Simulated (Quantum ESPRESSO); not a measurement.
Crystal: Mo.

```xyz
1
Lattice="-1.4700 1.4700 1.4700 1.4700 -1.4700 1.4700 1.4700 1.4700 -1.4700" Properties=species:S:1:pos:R:3 pbc="T T T"
Mo    0.0000    0.0000    0.0000
```

The cell was built by a generator and needn't be a form met in nature.

Base run:

| Property | Result |
| --- | --- |
| Program | Quantum ESPRESSO 7.5 |
| Functional | LDA |
| Potentials or basis | GBRV 1.5 LDA |
| Cutoff | 612 eV |
| Density cutoff | 4898 eV |
| k mesh | 18 × 18 × 18 |
| Occupations | methfessel-paxton, width 0.1 eV |
| Spin | no spin polarisation |

Its results: band gap on the k mesh none (metal or under the smearing width); pressure 70.1 GPa.

Question: The run is repeated on the same cell with these changes: functional from LDA to PBE; potentials or basis from GBRV 1.5 LDA to GBRV 1.5 PBE. What comes out?

Answer: Band gap on the k mesh none (metal or under the smearing width); pressure 87.4 GPa.

Caveats: the pressure on the cell as given is tens of GPa.

Wall-clock times: PBE single point, 11 s; LDA single point, 11 s. They ran on one thread of Intel Xeon 6975P-C (Granite Rapids). Launch command: `OMP_NUM_THREADS=1 pw.x -in pw.in > pw.out`. Each time covers all that its run computed. The hosts were shared with other jobs.
